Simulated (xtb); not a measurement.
# GFN2-xTB run of C3H10BP (SMILES C=CC[BH2-][PH3+])

Wanted: a geometry optimisation of C3H10BP. 

The calculation is run with xtb 6.7.1 later snapshot.

6 further runs of the same task are left out: 6 set aside as unsound or not needed.

## 1. The system as given

C3H10BP has 15 atoms, charge 0, and is taken as a singlet. SMILES: `C=CC[BH2-][PH3+]`. All atoms were displaced at random from a relaxed shape. The run starts from this shape.

Bond lengths: C1–C2 1.249 Å, C2–C3 1.529 Å, C3–B4 1.807 Å, B4–P5 1.878 Å, C1–H6 1.159 Å, C1–H7 1.062 Å, C2–H8 1.087 Å, C3–H9 1.010 Å, C3–H10 1.039 Å, B4–H11 1.157 Å, B4–H12 1.191 Å, P5–H13 1.249 Å, P5–H14 1.432 Å, P5–H15 1.380 Å. Some angles: C1–C2–C3 132.3°, C2–C3–B4 102.5°, C3–B4–P5 106.1°, C1–C2–H8 117.0°, C3–C2–H8 110.4°, C2–C1–H6 128.7°, C2–C1–H7 123.1°, C2–C3–H9 116.1°, C2–C3–H10 101.4°, B4–C3–H9 113.8°.

## 2. A structure relaxation at GFN2-xTB

geom.xyz reads:

```xyz
15
C3H10BP
C     -1.278800     0.313340     1.913290
C     -0.227380     0.228480     1.243600
C      0.552520    -0.969910     0.701040
B      0.183660    -0.908990    -1.066710
P      0.649070     0.819000    -1.637320
H     -1.770980     1.256400     2.372350
H     -1.902940    -0.520150     2.120740
H      0.330550     1.147760     1.083330
H      1.540540    -0.988720     0.910320
H      0.036070    -1.762260     1.131200
H     -0.920640    -1.172380    -1.288080
H      0.886990    -1.736820    -1.554930
H      1.732410     1.403560    -1.426210
H      0.527770     0.995390    -3.052930
H     -0.156690     1.916250    -1.409920
```

Launch:

```bash
$ xtb --chrg 0 --opt extreme --gfn 2 --parallel 1 -- geom.xyz > geom.out 2> xtb.err
```

Standard output:

```text
* xtb version 6.7.1
[...]
          :  # basis functions                  36          :
[...]
          :  # electrons                        30          :
[...]
          :  Hamiltonian                  GFN2-xTB          :
[...]
          :  net charge                          0          :
          :  unpaired electrons                  0          :
[...]
   *** convergence criteria satisfied after 13 iterations ***
[...]
   *** GEOMETRY OPTIMIZATION CONVERGED AFTER 17 ITERATIONS ***
[...]
   *** convergence criteria satisfied after 3 iterations ***
[...]
         ::                     SUMMARY                     ::
         :::::::::::::::::::::::::::::::::::::::::::::::::::::
         :: total energy             -15.222741962903 Eh    ::
         :: gradient norm              0.000029217966 Eh/a0 ::
         :: HOMO-LUMO gap              4.581939841941 eV    ::
         ::.................................................::
         :: SCC energy               -15.442223793099 Eh    ::
         :: -> isotropic ES            0.035672124655 Eh    ::
         :: -> anisotropic ES          0.008224268321 Eh    ::
         :: -> anisotropic XC          0.009811367919 Eh    ::
         :: -> dispersion             -0.009859933445 Eh    ::
         :: repulsion energy           0.219481830196 Eh    ::
         :: add. restraining           0.000000000000 Eh    ::
         :: total charge               0.000000000000 e     ::
         :::::::::::::::::::::::::::::::::::::::::::::::::::::
[...]
        15        2.0000           -0.3627322              -9.8704 (HOMO)
        16                         -0.1943490              -5.2885 (LUMO)
[...]
     #   Z          covCN         q      C6AA      α(0)
     1   6          2.836    -0.106    30.665     9.075
     2   6          2.890    -0.021    28.539     8.759
     3   6          3.752    -0.133    23.119     6.857
     4   5          3.698     0.166    19.732     7.190
     5  15          3.924     0.036   158.631    22.625
     6   1          0.926     0.016     2.787     2.611
     7   1          0.926     0.030     2.583     2.513
     8   1          0.924     0.010     2.894     2.660
     9   1          0.924     0.017     2.783     2.609
    10   1          0.924     0.027     2.626     2.534
    11   1          0.930    -0.103     5.684     3.728
    12   1          0.930    -0.104     5.713     3.737
    13   1          0.977     0.054     2.264     2.351
    14   1          0.977     0.053     2.276     2.357
[...]
molecular dipole:
                 x           y           z       tot (Debye)
 q only:        0.365       0.816      -0.757
   full:        0.444       1.148      -0.676       3.571
molecular quadrupole (traceless):
[...]
          | TOTAL ENERGY              -15.222741962903 Eh   |
          | GRADIENT NORM               0.000029217966 Eh/α |
          | HOMO-LUMO GAP               4.581939841941 eV   |
           -------------------------------------------------
[...]
```

Standard error:

```text
normal termination of xtb
```

It also wrote xtbopt.xyz:

```text
15
 energy: -15.222741962903 gnorm: 0.000029217966 xtb: 6.7.1
C           -1.30062644621802        0.32821701806112        1.94158894872360
C           -0.17355978104143        0.27913734134405        1.25315145666099
C            0.42730576471775       -0.93584608725560        0.64350320489768
B            0.19445470324336       -0.97420037616127       -0.98424684332838
P            0.57713036397114        0.79349390080190       -1.65573664688366
H           -1.70263110605083        1.25064875606366        2.32783232964174
H           -1.86981725114274       -0.56304621107943        2.14842461224262
H            0.37839600160501        1.20318091497957        1.06907097480840
H            1.49750095381122       -0.94763228940508        0.86768485045443
H           -0.00881482390419       -1.82732905704197        1.09484306562759
H           -0.94081200953575       -1.15275027749130       -1.30889406754174
H            0.96056153189626       -1.68231725584818       -1.56514292960852
H            1.78391483686410        1.41954966616732       -1.38940841901717
H            0.60404391684164        0.96152791693726       -3.03012206394218
H           -0.24489665505747        1.86831603992789       -1.37277847273545
```

Wall time 0.12 s (1 thread of Arm Neoverse V1, shared host).

The path in brief:

```csv
step,energy from the first frame kept (eV)
0,0.0000
1,-1.0523
2,-1.2303
3,-1.2390
4,-1.2418
5,-1.2422
6,-1.2424
7,-1.2425
8,-1.2426
9,-1.2426
10,-1.2427
11,-1.2427
12,-1.2427
13,-1.2427
14,-1.2427
15,-1.2427
16,-1.2427
```

After the run. Bond lengths: C1–C2 1.322 Å, C2–C3 1.486 Å, C3–B4 1.645 Å, B4–P5 1.929 Å, C1–H6 1.078 Å, C1–H7 1.078 Å, C2–H8 1.092 Å, C3–H9 1.093 Å, C3–H10 1.090 Å, B4–H11 1.194 Å, B4–H12 1.194 Å, P5–H13 1.385 Å, P5–H14 1.385 Å, P5–H15 1.382 Å. Some angles: C1–C2–C3 126.1°, C2–C3–B4 111.6°, C3–B4–P5 107.2°, C1–C2–H8 119.2°, C3–C2–H8 114.7°, C2–C1–H6 122.4°, C2–C1–H7 121.3°, C2–C3–H9 108.7°, C2–C3–H10 109.7°, B4–C3–H9 109.9°.

## 3. Summary of results

Level: GFN2-xTB.

```
                      quantity          value
       total energy at the end   -15.22274 Eh
                 dipole moment         3.57 D
                   HOMO energy       -9.87 eV
                   LUMO energy       -5.29 eV
                 HOMO–LUMO gap        4.58 eV
             dispersion energy  -25.89 kJ/mol
mean polarisability (D4 model)     81.9 bohr³
```

In words: At the final geometry: Bond lengths: C1–C2 1.322 Å, C2–C3 1.486 Å, C3–B4 1.645 Å, B4–P5 1.929 Å, C1–H6 1.078 Å, C1–H7 1.078 Å, C2–H8 1.092 Å, C3–H9 1.093 Å, C3–H10 1.090 Å, B4–H11 1.194 Å, B4–H12 1.194 Å, P5–H13 1.385 Å, P5–H14 1.385 Å, P5–H15 1.382 Å. Some angles: C1–C2–C3 126.1°, C2–C3–B4 111.6°, C3–B4–P5 107.2°, C1–C2–H8 119.2°, C3–C2–H8 114.7°, C2–C1–H6 122.4°, C2–C1–H7 121.3°, C2–C3–H9 108.7°, C2–C3–H10 109.7°, B4–C3–H9 109.9°. The optimisation took 17 steps and changed the energy by -1.243 eV. Mulliken charges run from -0.13 on C3 to +0.17 on B4.
